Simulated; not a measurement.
**Lanthanum, diamond under PBE: ground state and equation of state**

What does PBE give for lanthanum in the diamond structure? We relax it, solve it on a dense k-mesh, switch on spin-orbit coupling, then scale the cell to 7 volumes from 88 to 112 % of the relaxed one and try a fit of the equation of state. The k-meshes are 8×8×8 for the relaxation; 13×13×13 for the dense run; 8×8×8 for spin-orbit coupling; 13×13×13 for the volumes.

Method: DFT PBE, plane waves (420 eV) with PAW, scalar-relativistic.

## (1) The structure to begin with

The structure is cubic, space group Fd-3m (No. 227). The conventional cell has a = 7.393 Å, b = 7.393 Å, c = 7.393 Å, α = 90.00°, β = 90.00°, γ = 90.00°. La (site symmetry -43m) is surrounded by 4 La at 3.20 Å.

As a file:

```cif
data_structure
_symmetry_space_group_name_H-M 'Fd-3m:1'
_symmetry_Int_Tables_number 227
_cell_length_a 7.3931
_cell_length_b 7.3931
_cell_length_c 7.3931
_cell_angle_alpha 90.000
_cell_angle_beta 90.000
_cell_angle_gamma 90.000
_cell_volume 404.09
loop_
_atom_site_label
_atom_site_type_symbol
_atom_site_symmetry_multiplicity
_atom_site_Wyckoff_symbol
_atom_site_fract_x
_atom_site_fract_y
_atom_site_fract_z
_atom_site_occupancy
La1 La 8 b 0.75000 0.75000 0.75000 1
```

## (2) Relaxing cell and atoms

The input, input.yaml:

```yaml
crystal:
  lattice:
    - [0.0, 3.6965376151, 3.6965376151]
    - [3.6965376151, 0.0, 3.6965376151]
    - [3.6965376151, 3.6965376151, 0.0]
  atoms:
    - { symbol: La, position: [0.125, 0.125, 0.125] }
    - { symbol: La, position: [0.875, 0.875, 0.875] }
hamiltonian:
  xc: pbe
  pseudopotentials:
    kind: paw
    paw:
      La: "pseudopotentials/La.paw"
basis:
  ecutwfc: 420
  fft_grid_basis: typed
kpoints:
  mp_grid: { grid: [8, 8, 8], shift: [0, 0, 0] }
magnetization:
  spin_polarized: false
scf:
  occupations: { method: fermi_dirac, width: 0.1 }
relax:
  max_steps: 60
  f_tol: 0.01
  cell: {}
```

Log:

```text
Engine: dft, x86_64-unknown-linux-gnu
Pseudopotentials: kind: paw
Pseudopotential: La, paw, valence charge 11, recommended cutoff 420 eV (normal), <dir>
Functional definition: PBE
  parameter kappa = 0.804
  parameter beta = 0.06672455060314922
  exchange = pbe_x(kappa = kappa, mu = beta*pi^2/3)
  correlation = pbe_c(beta = beta)
Crystal: 2 atoms, lattice volume = 101.022 Å³
Basis set: ecut = 420 eV, 1989 PW (Γ), exchange–correlation on 72×72×72 points (8 copies of the dense FFT grid, shifted against one another)
Bands: 15, of which v1, the nominal top of the filled ones, is band 11 counted from 1 (10 counted from 0)
Symmetry: 48 space group operations
Space group: Fd-3m (ITA 227), of the structure as read, at distance tolerance 4.7e-5 Å
k-points: 29 of 512
Non-local potential: La, projectors of the file, l = 0: 3, l = 1: 2, l = 2: 2, l = 3: 3
PAW form: soft (Blöchl's): semilocal exchange-correlation on the pseudo side does not see the compensation charge
PAW one-centre angular grid: La, 590 points (default); XC on 64 Gauss nodes
Initial density: superposition of atomic densities (neutral atoms: chi_scale 0, normalization atom), corrected by the library's trained network
Initial wavefunctions: pseudopotential atomic-orbital guess
Functional: x = pbe(κ = 0.804, μ = 0.2195149727645171), c = pbe(β = 0.06672455060314922)
SCF iter   1: F=—  HF=-12497.669102 eV  |F-HF|=—  |Δ(HF+E_count)|=         —  Δρ=6.22e-3  dr2=4.95e-2  ethr=1.77e-3  ⟨swp⟩=5.4  Hψ=2310  notcnv=0
preconditioner: auto → Kerker (q_TF=auto, 2.116 Å⁻¹)  [metal: Δε(μ)=0.035 eV  Ē_g=1.416 eV  σ=0.100 eV  W_gap=0.09  n_scr=14 (ndim 8)  ℏωp=9.0 eV  f_vac=0.000  D(μ)=5.37/eV (n_scr^D=58)]
SCF iter   2: F=—  HF=-12497.667172 eV  |F-HF|=—  |Δ(HF+E_count)|=   1.93e-3  Δρ=3.83e-3  dr2=2.27e-2  ethr=2.25e-4  ⟨swp⟩=1.9  Hψ=739  notcnv=0
SCF iter   3: F=—  HF=-12497.665717 eV  |F-HF|=—  |Δ(HF+E_count)|=   1.46e-3  Δρ=7.38e-4  dr2=1.17e-3  ethr=1.03e-4  ⟨swp⟩=2.1  Hψ=583  notcnv=0
SCF iter   4: F=—  HF=-12497.665680 eV  |F-HF|=—  |Δ(HF+E_count)|=   3.69e-5  Δρ=2.59e-4  dr2=7.10e-5  ethr=5.33e-6  ⟨swp⟩=2.2  Hψ=699  notcnv=0
SCF iter   5: F=—  HF=-12497.665715 eV  |F-HF|=—  |Δ(HF+E_count)|=   3.47e-5  Δρ=8.47e-5  dr2=8.49e-6  ethr=3.23e-7  ⟨swp⟩=2.3  Hψ=732  notcnv=0
SCF iter   6: F=—  HF=-12497.665721 eV  |F-HF|=—  |Δ(HF+E_count)|=   6.10e-6  Δρ=3.97e-5  dr2=1.09e-6  ethr=3.86e-8  ⟨swp⟩=2.9  Hψ=912  notcnv=0
SCF iter   7: F=-12497.665721 eV  HF=-12497.665721 eV  |F-HF|=2.17e-8  |Δ(HF+E_count)|=   2.94e-8  Δρ=8.75e-6  dr2=6.41e-8  ethr=4.55e-10  ⟨swp⟩=3.9  Hψ=2155  notcnv=0
SCF 1 converged in 7 iterations: F = -12497.665721 eV  dr2 = 6.41e-8
relax step   1: F+E_penalty+E_count = -12497.66572061 eV  Δ(F+E_penalty+E_count) = +0.000e0 eV  max|allowed force component| = 1.388e-17 eV/Å  Δτ_max = 0.0000 Å  P = -4.093 GPa  Ω = 101.022 Å³  (7 SCF iters, dr2 threshold 1.00e-7 eV, accepted)
Crystal: 2 atoms, lattice volume = 86.956 Å³
Basis set: ecut = 420 eV, 1687 PW (Γ), exchange–correlation on 72×72×72 points (8 copies of the dense FFT grid, shifted against one another)
Initial density: handed on by an earlier stage of this run
Initial wavefunctions: those handed on with the density
iter 1 solved again at ethr=2.43e-4 eV; its pass at ethr=3.10e-3 eV (dr2=5.34e-2 eV) is discarded
SCF iter   1: F=—  HF=-12498.042246 eV  |F-HF|=—  |Δ(HF+E_count)|=         —  Δρ=7.41e-3  dr2=5.47e-2  ethr=2.43e-4  ⟨swp⟩=1.1  Hψ=4164  notcnv=0
preconditioner: auto → Kerker (q_TF=auto, 2.170 Å⁻¹)  [metal: Δε(μ)=0.069 eV  Ē_g=1.703 eV  σ=0.100 eV  W_gap=0.17  n_scr=14 (ndim 8)  ℏωp=9.8 eV  f_vac=0.000  D(μ)=3.48/eV (n_scr^D=26)]
SCF iter   2: F=—  HF=-12498.032109 eV  |F-HF|=—  |Δ(HF+E_count)|=   1.01e-2  Δρ=4.30e-3  dr2=2.32e-2  ethr=2.43e-4  ⟨swp⟩=2.0  Hψ=478  notcnv=0
SCF iter   3: F=—  HF=-12498.025712 eV  |F-HF|=—  |Δ(HF+E_count)|=   6.40e-3  Δρ=8.10e-4  dr2=1.47e-3  ethr=1.05e-4  ⟨swp⟩=2.2  Hψ=621  notcnv=0
SCF iter   4: F=—  HF=-12498.025566 eV  |F-HF|=—  |Δ(HF+E_count)|=   1.47e-4  Δρ=2.15e-4  dr2=6.57e-5  ethr=6.67e-6  ⟨swp⟩=2.1  Hψ=542  notcnv=0
SCF iter   5: F=—  HF=-12498.025602 eV  |F-HF|=—  |Δ(HF+E_count)|=   3.69e-5  Δρ=5.24e-5  dr2=2.70e-6  ethr=2.98e-7  ⟨swp⟩=2.1  Hψ=609  notcnv=0
SCF iter   6: F=-12498.025605 eV  HF=-12498.025605 eV  |F-HF|=4.66e-8  |Δ(HF+E_count)|=   2.77e-6  Δρ=7.84e-6  dr2=4.67e-8  ethr=9.09e-10  ⟨swp⟩=3.8  Hψ=2033  notcnv=0
SCF 2 converged in 6 iterations: F = -12498.025605 eV  dr2 = 4.67e-8
relax step   2: F+E_penalty+E_count = -12498.02560531 eV  Δ(F+E_penalty+E_count) = -3.599e-1 eV  max|allowed force component| = 6.476e-17 eV/Å  Δτ_max = 0.0000 Å  P = -3.754 GPa  Ω = 86.956 Å³  energy of the carried Pulay correction = +3.095e-4 eV  (6 SCF iters, dr2 threshold 2.00e-7 eV, accepted)
Crystal: 2 atoms, lattice volume = 74.260 Å³
Basis set: ecut = 420 eV, 1459 PW (Γ), exchange–correlation on 72×72×72 points (8 copies of the dense FFT grid, shifted against one another)
iter 1 solved again at ethr=3.51e-4 eV; its pass at ethr=3.10e-3 eV (dr2=7.72e-2 eV) is discarded
SCF iter   1: F=—  HF=-12498.227331 eV  |F-HF|=—  |Δ(HF+E_count)|=         —  Δρ=9.19e-3  dr2=7.78e-2  ethr=3.51e-4  ⟨swp⟩=1.0  Hψ=4323  notcnv=0
preconditioner: auto → Kerker (q_TF=auto, 2.228 Å⁻¹)  [metal: Δε(μ)=0.067 eV  Ē_g=2.046 eV  σ=0.100 eV  W_gap=0.17  n_scr=14 (ndim 8)  ℏωp=10.6 eV  f_vac=0.000  D(μ)=1.95/eV (n_scr^D=14)]
SCF iter   2: F=—  HF=-12498.212405 eV  |F-HF|=—  |Δ(HF+E_count)|=   1.49e-2  Δρ=5.61e-3  dr2=3.43e-2  ethr=3.51e-4  ⟨swp⟩=1.7  Hψ=465  notcnv=0
SCF iter   3: F=—  HF=-12498.202776 eV  |F-HF|=—  |Δ(HF+E_count)|=   9.63e-3  Δρ=1.03e-3  dr2=1.48e-3  ethr=1.56e-4  ⟨swp⟩=2.3  Hψ=682  notcnv=0
SCF iter   4: F=—  HF=-12498.202689 eV  |F-HF|=—  |Δ(HF+E_count)|=   8.69e-5  Δρ=2.77e-4  dr2=5.97e-5  ethr=6.73e-6  ⟨swp⟩=2.9  Hψ=821  notcnv=0
SCF iter   5: F=—  HF=-12498.202701 eV  |F-HF|=—  |Δ(HF+E_count)|=   1.16e-5  Δρ=1.12e-4  dr2=1.18e-5  ethr=2.72e-7  ⟨swp⟩=2.0  Hψ=795  notcnv=0
SCF iter   6: F=—  HF=-12498.202701 eV  |F-HF|=—  |Δ(HF+E_count)|=   8.57e-8  Δρ=2.76e-5  dr2=4.32e-7  ethr=5.36e-8  ⟨swp⟩=3.0  Hψ=817  notcnv=0
SCF iter   7: F=-12498.202701 eV  HF=-12498.202701 eV  |F-HF|=8.96e-9  |Δ(HF+E_count)|=   4.49e-7  Δρ=5.58e-6  dr2=1.77e-8  ethr=9.09e-10  ⟨swp⟩=4.6  Hψ=1608  notcnv=0
SCF 3 converged in 7 iterations: F = -12498.202701 eV  dr2 = 1.77e-8
relax step   3: F+E_penalty+E_count = -12498.20270135 eV  Δ(F+E_penalty+E_count) = -1.771e-1 eV  max|allowed force component| = 1.110e-16 eV/Å  Δτ_max = 0.0000 Å  P = +0.284 GPa  Ω = 74.260 Å³  energy of the carried Pulay correction = +6.317e-4 eV  (7 SCF iters, dr2 threshold 2.00e-7 eV, accepted)
Crystal: 2 atoms, lattice volume = 75.031 Å³
iter 1 solved again at ethr=1.75e-6 eV; its pass at ethr=3.10e-3 eV (dr2=3.85e-4 eV) is discarded
SCF iter   1: F=—  HF=-12498.203088 eV  |F-HF|=—  |Δ(HF+E_count)|=         —  Δρ=6.41e-4  dr2=3.91e-4  ethr=1.75e-6  ⟨swp⟩=2.1  Hψ=4017  notcnv=0
preconditioner: auto → Kerker (q_TF=auto, 2.224 Å⁻¹)  [metal: Δε(μ)=0.009 eV  Ē_g=2.011 eV  σ=0.100 eV  W_gap=0.02  n_scr=14 (ndim 8)  ℏωp=10.5 eV  f_vac=0.000  D(μ)=2.04/eV (n_scr^D=14)]
SCF iter   2: F=—  HF=-12498.203017 eV  |F-HF|=—  |Δ(HF+E_count)|=   7.09e-5  Δρ=3.92e-4  dr2=1.73e-4  ethr=1.75e-6  ⟨swp⟩=1.0  Hψ=435  notcnv=0
SCF iter   3: F=—  HF=-12498.202973 eV  |F-HF|=—  |Δ(HF+E_count)|=   4.42e-5  Δρ=7.04e-5  dr2=7.63e-6  ethr=7.85e-7  ⟨swp⟩=2.2  Hψ=613  notcnv=0
SCF iter   4: F=—  HF=-12498.202972 eV  |F-HF|=—  |Δ(HF+E_count)|=   5.99e-7  Δρ=1.68e-5  dr2=3.19e-7  ethr=3.47e-8  ⟨swp⟩=2.1  Hψ=544  notcnv=0
SCF iter   5: F=-12498.202972 eV  HF=-12498.202972 eV  |F-HF|=8.65e-9  |Δ(HF+E_count)|=   9.44e-8  Δρ=3.86e-6  dr2=1.04e-8  ethr=9.09e-10  ⟨swp⟩=4.7  Hψ=1616  notcnv=0
SCF 4 converged in 5 iterations: F = -12498.202972 eV  dr2 = 1.04e-8
relax step   4: F+E_penalty+E_count = -12498.20297211 eV  Δ(F+E_penalty+E_count) = -2.708e-4 eV  max|allowed force component| = 1.249e-16 eV/Å  Δτ_max = 0.0000 Å  P = -0.157 GPa  Ω = 75.031 Å³  energy of the carried Pulay correction = +6.108e-4 eV  (5 SCF iters, dr2 threshold 2.00e-7 eV, accepted)
Crystal: 2 atoms, lattice volume = 74.754 Å³
iter 1 solved again at ethr=2.20e-7 eV; its pass at ethr=3.10e-3 eV (dr2=4.85e-5 eV) is discarded
SCF iter   1: F=—  HF=-12498.203132 eV  |F-HF|=—  |Δ(HF+E_count)|=         —  Δρ=2.29e-4  dr2=4.93e-5  ethr=2.20e-7  ⟨swp⟩=2.0  Hψ=4033  notcnv=0
preconditioner: auto → Kerker (q_TF=auto, 2.225 Å⁻¹)  [metal: Δε(μ)=0.018 eV  Ē_g=2.021 eV  σ=0.100 eV  W_gap=0.05  n_scr=14 (ndim 8)  ℏωp=10.5 eV  f_vac=0.000  D(μ)=2.02/eV (n_scr^D=14)]
SCF iter   2: F=—  HF=-12498.203124 eV  |F-HF|=—  |Δ(HF+E_count)|=   8.27e-6  Δρ=1.40e-4  dr2=2.17e-5  ethr=2.20e-7  ⟨swp⟩=1.0  Hψ=435  notcnv=0
SCF iter   3: F=—  HF=-12498.203118 eV  |F-HF|=—  |Δ(HF+E_count)|=   5.67e-6  Δρ=2.49e-5  dr2=9.41e-7  ethr=9.87e-8  ⟨swp⟩=2.2  Hψ=614  notcnv=0
SCF iter   4: F=-12498.203118 eV  HF=-12498.203118 eV  |F-HF|=9.51e-9  |Δ(HF+E_count)|=   7.80e-8  Δρ=5.75e-6  dr2=3.37e-8  ethr=2.81e-10  ⟨swp⟩=3.8  Hψ=1891  notcnv=0
SCF 5 converged in 4 iterations: F = -12498.203118 eV  dr2 = 3.37e-8
relax step   5: F+E_penalty+E_count = -12498.20311808 eV  Δ(F+E_penalty+E_count) = -1.460e-4 eV  max|allowed force component| = 8.789e-17 eV/Å  Δτ_max = 0.0000 Å  P = -0.003 GPa  Ω = 74.754 Å³  energy of the carried Pulay correction = +6.183e-4 eV  (4 SCF iters, dr2 threshold 6.18e-8 eV, accepted)
Basis set: ecut = 420 eV, 1459 PW (Γ), exchange–correlation on 64×64×64 points (8 copies of the dense FFT grid, shifted against one another)
Initial wavefunctions: pseudopotential atomic-orbital guess (no wavefunctions were taken with the density)
iter 1 solved again at ethr=7.65e-8 eV; its pass at ethr=3.10e-3 eV (dr2=1.68e-5 eV) is discarded
SCF iter   1: F=—  HF=-12498.201800 eV  |F-HF|=—  |Δ(HF+E_count)|=         —  Δρ=1.71e-4  dr2=2.46e-6  ethr=7.65e-8  ⟨swp⟩=4.5  Hψ=3788  notcnv=0
preconditioner: auto → Kerker (q_TF=auto, 2.225 Å⁻¹)  [metal: Δε(μ)=0.017 eV  Ē_g=2.020 eV  σ=0.100 eV  W_gap=0.04  n_scr=14 (ndim 8)  ℏωp=10.5 eV  f_vac=0.000  D(μ)=2.02/eV (n_scr^D=14)]
SCF iter   2: F=—  HF=-12498.201832 eV  |F-HF|=—  |Δ(HF+E_count)|=   3.24e-5  Δρ=9.11e-5  dr2=7.19e-7  ethr=1.12e-8  ⟨swp⟩=2.2  Hψ=765  notcnv=0
SCF iter   3: F=—  HF=-12498.201836 eV  |F-HF|=—  |Δ(HF+E_count)|=   3.53e-6  Δρ=2.95e-6  dr2=2.75e-9  ethr=3.27e-9  ⟨swp⟩=2.0  Hψ=763  notcnv=0
SCF iter   4: F=—  HF=-12498.201836 eV  |F-HF|=—  |Δ(HF+E_count)|=   4.02e-9  Δρ=4.20e-7  dr2=1.17e-10  ethr=1.25e-11  ⟨swp⟩=2.2  Hψ=831  notcnv=0
SCF iter   5: F=-12498.201836 eV  HF=-12498.201836 eV  |F-HF|=1.46e-11  |Δ(HF+E_count)|=  1.35e-10  Δρ=1.45e-7  dr2=1.69e-11  ethr=1.00e-12  ⟨swp⟩=6.3  Hψ=2316  notcnv=0
SCF 6 converged in 5 iterations: F = -12498.201836 eV  dr2 = 1.69e-11
relax step   6: F+E_penalty+E_count = -12498.20183587 eV  Δ(F+E_penalty+E_count) = +1.282e-3 eV  max|allowed force component| = 6.939e-17 eV/Å  Δτ_max = 0.0000 Å  P = +0.002 GPa  Ω = 74.754 Å³  stress off target by 2.14e-3 GPa  SCF on the basis re-selected at this cell (its energy is not comparable with the rows above)  (5 SCF iters)
basis re-selected at this cell: Δ(F+E_penalty+E_count) = +1.282e-3 eV, ΔP = +0.005 GPa vs the last step (what re-selecting the basis moved, of the pressure what is left beyond the Pulay correction that the steps carried, after the strain that the cell walked since its last selection, with what the two solves' SCF thresholds leave and, on support functions, any second-order correction that the steps lacked; it is no measure of the basis error at this ecutwfc). The dense FFT grid was sized anew with the basis: this SCF ran on 32×32×32 points, the steps before it on 36×36×36, so part of this shift can come from that change (see relax.cell in the input reference). This SCF's stress stands 2.14e-3 GPa from its target on what of the cell is left free (relax.cell.stress_tol is 5.00e-2 GPa) and its largest allowed force component is 6.94e-17 eV/Å (relax.f_tol is 1.00e-2 eV/Å): within both
SCF converged after 5 iterations
Free energy (F): -12498.201836 eV
Harris-Foulkes:  -12498.201836 eV  (|F-HF|=1.46e-11)
Internal energy: -12498.130304 eV  (E = F + TS)
E sigma→0 (E₀):  -12498.166070 eV
Entropy (-TS):   -0.071532 eV (-35.766 meV/atom)
Fermi energy:    10.522309 eV
--- Per-component energies (eV) ---
  E_band       = -105.313259
  E_kinetic    = 396.808243
  E_local      = -868.117065  (includes V_loc(G=0)·N_el)
  E_nonlocal   = 191.915914
  E_hartree    = 299.822657
  E_xc         = -281.071512
  E_vxc        = -298.785213  (∫ρ·V_xc dr)
  E_paw        = -10833.913551  (= ΣΔE_a)
  E_vpaw       = -126.780442  (= ΣTr[D̂ρ^β])
  E_aug_tail   = -0.000000  (compensation charges beyond the density's cutoff)
  E_ewald      = -1403.574990
  E_smearing   = -0.071532  (= −TS)
  E_closure    = 0.000000  (closes the sum)
  Σ components = -12498.201836   (vs F -12498.201836, Δ=0.00e0)
--- Forces (eV/Å), atoms counted from 1 ---
  atom   1  La    -0.00000000    -0.00000000     0.00000000
  atom   2  La     0.00000000     0.00000000    -0.00000000
  max |Σ_I F_I| component: 0.00e0 eV/Å
--- Stress (GPa, compression-positive) ---
        0.002143       0.000000       0.000000
       -0.000000       0.002143      -0.000000
        0.000000      -0.000000       0.002143
  P = ⅓ Tr σ = 0.0021 GPa (0.021 kbar)
--- Relaxed structure (5 steps of the walk, 5 accepted, 1 SCFs on fresh bases) ---
  F+E_penalty+E_count = -12498.20183587 eV   max|allowed force component| = 6.939e-17 eV/Å   (the final SCF, on the basis selected at the relaxed cell)
  cell:  # Å, volume = 74.7544 Å³
    - [-1.3247988018650414e-33, 3.343507081498818, 3.343507081498818]
    - [3.343507081498818, 2.534949659677744e-33, 3.343507081498818]
    - [3.343507081498818, 3.343507081498818, -5.97432370857008e-33]
  atoms:
    - { symbol: La, position: [0.125, 0.125, 0.125] }
    - { symbol: La, position: [0.875, 0.875, 0.875] }
```

Wall time 39 s (1 thread of an x86-64 CPU, shared host); peak memory 0.58 GiB.

Relaxation path:

| step | energy change (meV/atom) | largest force (eV/Å) | pressure (GPa) | volume (Å³/atom) |
| --- | --- | --- | --- | --- |
| 1 | 0.00 | 0.0000 | -4.09 | 50.511 |
| 2 | -179.94 | 0.0000 | -3.75 | 43.478 |
| 3 | -268.49 | 0.0000 | 0.28 | 37.130 |
| 4 | -268.63 | 0.0000 | -0.16 | 37.515 |
| 5 | -268.70 | 0.0000 | 0.00 | 37.377 |
| 6 | -268.06 | 0.0000 | 0.00 | 37.377 |

Steps that repeat a cell are solved on a basis chosen anew, so their changes of energy are no gain of the relaxation.

Changes in the cell that was computed:

|  | before | after | change |
| --- | --- | --- | --- |
| a (Å) | 5.228 | 4.728 | -9.6 % |
| b (Å) | 5.228 | 4.728 | -9.6 % |
| c (Å) | 5.228 | 4.728 | -9.6 % |
| volume (Å³/atom) | 50.511 | 37.377 | -26.0 % |
| shortest distance (Å) | 3.201 | 2.896 | -9.6 % |
| space group (spins left aside) | Fd-3m | Fd-3m | same |

## (3) Dense single point

The input, input.yaml:

```yaml
crystal:
  lattice:
    - [0.0, 3.3435070815, 3.3435070815]
    - [3.3435070815, 0.0, 3.3435070815]
    - [3.3435070815, 3.3435070815, 0.0]
  atoms:
    - { symbol: La, position: [0.125, 0.125, 0.125] }
    - { symbol: La, position: [0.875, 0.875, 0.875] }
hamiltonian:
  xc: pbe
  pseudopotentials:
    kind: paw
    paw:
      La: "pseudopotentials/La.paw"
basis:
  ecutwfc: 420
  fft_grid_basis: typed
kpoints:
  mp_grid: { grid: [13, 13, 13], shift: [0, 0, 0] }
magnetization:
  spin_polarized: false
scf:
  occupations: { method: fermi_dirac, width: 0.1 }
```

Log, cut to the lines that bear on the results:

```text
[...]
Pseudopotentials: kind: paw
Pseudopotential: La, paw, valence charge 11, recommended cutoff 420 eV (normal), <dir>
Functional definition: PBE
[...]
Crystal: 2 atoms, lattice volume = 74.754 Å³
Basis set: ecut = 420 eV, 1459 PW (Γ)
Bands: 15, of which v1, the nominal top of the filled ones, is band 11 counted from 1 (10 counted from 0)
Symmetry: 48 space group operations
Space group: Fd-3m (ITA 227), of the structure as read, at distance tolerance 4.2e-5 Å
k-points: 84 of 2197
[...]
SCF iter   1: F=—  HF=-12498.204456 eV  |F-HF|=—  |Δ(HF+E_count)|=         —  Δρ=7.99e-3  dr2=2.82e-2  ethr=1.77e-3  ⟨swp⟩=5.0  Hψ=6435  notcnv=0
[...]
SCF iter   7: F=-12498.201363 eV  HF=-12498.201363 eV  |F-HF|=3.27e-9  |Δ(HF+E_count)|=   3.11e-8  Δρ=3.11e-6  dr2=6.04e-9  ethr=4.55e-10  ⟨swp⟩=2.4  Hψ=2635  notcnv=0
[...]
SCF converged after 7 iterations
Free energy (F): -12498.201363 eV
[...]
E sigma→0 (E₀):  -12498.165295 eV
Entropy (-TS):   -0.072136 eV (-36.068 meV/atom)
Fermi energy:    10.516808 eV
[...]
```

It took 12 s on 1 thread of an x86-64 CPU, shared host; peak memory 0.55 GiB.

## (4) Spin-orbit coupling switched on

input.yaml: that of step 3 with these lines changed.

```diff
@@ -11,3 +11,3 @@
   pseudopotentials:
-    kind: paw
+    kind: paw_fr
     paw:
@@ -18,5 +18,6 @@
 kpoints:
-  mp_grid: { grid: [13, 13, 13], shift: [0, 0, 0] }
+  mp_grid: { grid: [8, 8, 8], shift: [0, 0, 0] }
 magnetization:
-  spin_polarized: false
+  noncollinear: true
+  spin_orbit: true
 scf:
```

Log, cut to the lines that bear on the results:

```text
[...]
Pseudopotentials: kind: paw_fr
Pseudopotential: La, paw_fr, valence charge 11, recommended cutoff 420 eV (normal), <dir>
Functional definition: PBE
[...]
non-collinear run that drives no moment, with spin-orbit: no starting moment large enough to seed its density (crystal.atoms[].spin), no starting occupations that ask for one, no magnetisation constraint and no magnetic field, so the semilocal B_xc is pinned to zero
Crystal: 2 atoms, lattice volume = 74.754 Å³
Basis set: ecut = 420 eV, 1459 PW (Γ)
Bands: 30, of which v1, the nominal top of the filled ones, is band 22 counted from 1 (21 counted from 0)
Symmetry: 48 space group operations + 48 with time reversal
Magnetic group: BNS 227.129 (UNI 1631), of the structure as read, at distance tolerance 4.2e-5 Å
k-points: 29 of 512
Projection manifold: j_resolved (fully-relativistic pseudo-atomic orbitals)
[...]
SCF iter   1: F=—  HF=-12509.158128 eV  |F-HF|=—  |Δ(HF+E_count)|=         —  Δρ=3.43e-2  dr2=9.96e-1  dr2_m=0.00e0 (ungated)  ethr=3.10e-3  |M|=0.00e0 ∫|m|=0.00e0 μB  |m|>n=0.0e0 m-floor=0.0e0 τ_xc=0.0e0  β_m=0.30  ⟨swp⟩=3.4  Hψ=2657  notcnv=0
[...]
spin=Noncollinear: Kerker preconditioning applied to the charge; magnetization (m_x, m_y, m_z) channels mix plain (no charge-response kernel on spin).
[...]
SCF iter   8: F=-12508.808359 eV  HF=-12508.808359 eV  |F-HF|=8.19e-9  |Δ(HF+E_count)|=   2.63e-9  Δρ=3.94e-6  dr2=8.86e-9  dr2_m=0.00e0 (ungated)  ethr=4.55e-10  |M|=0.00e0 ∫|m|=0.00e0 μB  |m|>n=0.0e0 m-floor=0.0e0 τ_xc=0.0e0  ⟨swp⟩=3.2  Hψ=1218  notcnv=0
[...]
SCF converged after 8 iterations
Magnetization: |M| = 0.0000 μB,  M = (+0.0000, +0.0000, +0.0000) μB
Absolute magnetization: 0.0000 μB (∫|m|)
  site 0: m = (+0.0000, +0.0000, +0.0000) μB, |m| = 0.0000 μB  (R = 1.19 Å)
  site 1: m = (+0.0000, +0.0000, +0.0000) μB, |m| = 0.0000 μB  (R = 1.19 Å)
Free energy (F): -12508.808359 eV
[...]
E sigma→0 (E₀):  -12508.772787 eV
Entropy (-TS):   -0.071144 eV (-35.572 meV/atom)
Fermi energy:    10.526286 eV
[...]
```

It took 23 s on 1 thread of an x86-64 CPU, shared host; peak memory 0.61 GiB.

Side by side:

|  | scalar-relativistic | with spin-orbit coupling |
| --- | --- | --- |
| k-mesh | 13×13×13 | 8×8×8 |
| gap on the mesh | none (levels filled in part) | none (levels filled in part) |

The meshes differ, so small differences between the columns need not come from spin-orbit coupling.

[end of part 1 of 2]
